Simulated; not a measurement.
Task: energies of removing a hydrogen of C2H6AlBS, SMILES C[CH]1[BH][Al]1[SH], with the program through its Python package. Give the script and its output. Use (for the species named): CAM-B3LYP, def2-SVP basis, multiplicity 1.

```json
{"atom": "C", "x (Å)": "-0.5510", "y (Å)": "-0.7048", "z (Å)": "1.2354"}
{"atom": "C", "x (Å)": "0.0844", "y (Å)": "0.5585", "z (Å)": "0.6191"}
{"atom": "B", "x (Å)": "1.6093", "y (Å)": "0.3112", "z (Å)": "0.2406"}
{"atom": "Al", "x (Å)": "0.2178", "y (Å)": "0.6440", "z (Å)": "-1.2575"}
{"atom": "S", "x (Å)": "-0.7123", "y (Å)": "0.8604", "z (Å)": "-3.3561"}
{"atom": "H", "x (Å)": "-0.2988", "y (Å)": "-0.7483", "z (Å)": "2.2859"}
{"atom": "H", "x (Å)": "-0.3122", "y (Å)": "-1.5970", "z (Å)": "0.6910"}
{"atom": "H", "x (Å)": "-1.6613", "y (Å)": "-0.5026", "z (Å)": "1.1749"}
{"atom": "H", "x (Å)": "-0.0877", "y (Å)": "1.5323", "z (Å)": "1.2003"}
{"atom": "H", "x (Å)": "2.7592", "y (Å)": "0.1013", "z (Å)": "0.6057"}
{"atom": "H", "x (Å)": "-0.9820", "y (Å)": "-0.5119", "z (Å)": "-3.4187"}
```

Script `bde_c2h6albs.py`:
```python
import dft
from ase import Atoms


def total_energy(molecule, charge=0, unpaired=0):
    calc = (
        molecule.calculation()
        .basis(gaussian='def2-SVP')
        .functional('CAM-B3LYP')
    )
    if charge:
        calc = calc.charge(charge)
    if unpaired:
        calc = calc.spin('collinear', total=unpaired)
    return calc.run().report['free_energy_ev']

def without(molecule, index):
    rest = dft.Crystal.molecule()
    for i, site in enumerate(molecule.cartesian_sites):
        if i != index:
            rest = rest.atom(site.symbol, site.position_ang)
    return rest

atoms = Atoms(['C', 'C', 'B', 'Al', 'S', 'H', 'H', 'H', 'H', 'H', 'H'], positions=[
    (-0.551, -0.7048, 1.2354),
    (0.0844, 0.5585, 0.6191),
    (1.6093, 0.3112, 0.2406),
    (0.2178, 0.644, -1.2575),
    (-0.7123, 0.8604, -3.3561),
    (-0.2988, -0.7483, 2.2859),
    (-0.3122, -1.597, 0.691),
    (-1.6613, -0.5026, 1.1749),
    (-0.0877, 1.5323, 1.2003),
    (2.7592, 0.1013, 0.6057),
    (-0.982, -0.5119, -3.4187),
])
molecule = dft.Crystal.molecule_from_ase(atoms)

whole = total_energy(molecule, 0)
hydrogen = total_energy(dft.Crystal.molecule().atom('H', (0, 0, 0)), 0, 1)
print(f'E(molecule) = {whole:.5f} eV, E(H) = {hydrogen:.5f} eV')
for index in [7, 8, 9]:
    radical = total_energy(without(molecule, index), 0, 1)
    print(f'H{index}: homolysis {23.060548 * (radical + hydrogen - whole):.1f} kcal/mol')
```

Output of `python bde_c2h6albs.py`:
```text
E(molecule) = -20268.88245 eV, E(H) = -13.54842 eV
H7: homolysis 105.6 kcal/mol
H8: homolysis 76.3 kcal/mol
H9: homolysis 95.9 kcal/mol
```

Total energies depend on the basis set; only differences at equal settings carry meaning. The geometry is a force-field or estimated start, not a minimum of this method, and the basis set is short of its limit. All parts are taken at fixed geometry, without zero-point energy. The expectation value of S² is noticeably off S(S+1) in at least one run, so that state is spin-contaminated. Hardware and time: 84 s on 1 thread of Arm Neoverse V1 (shared host), peak memory 0.44 GiB.
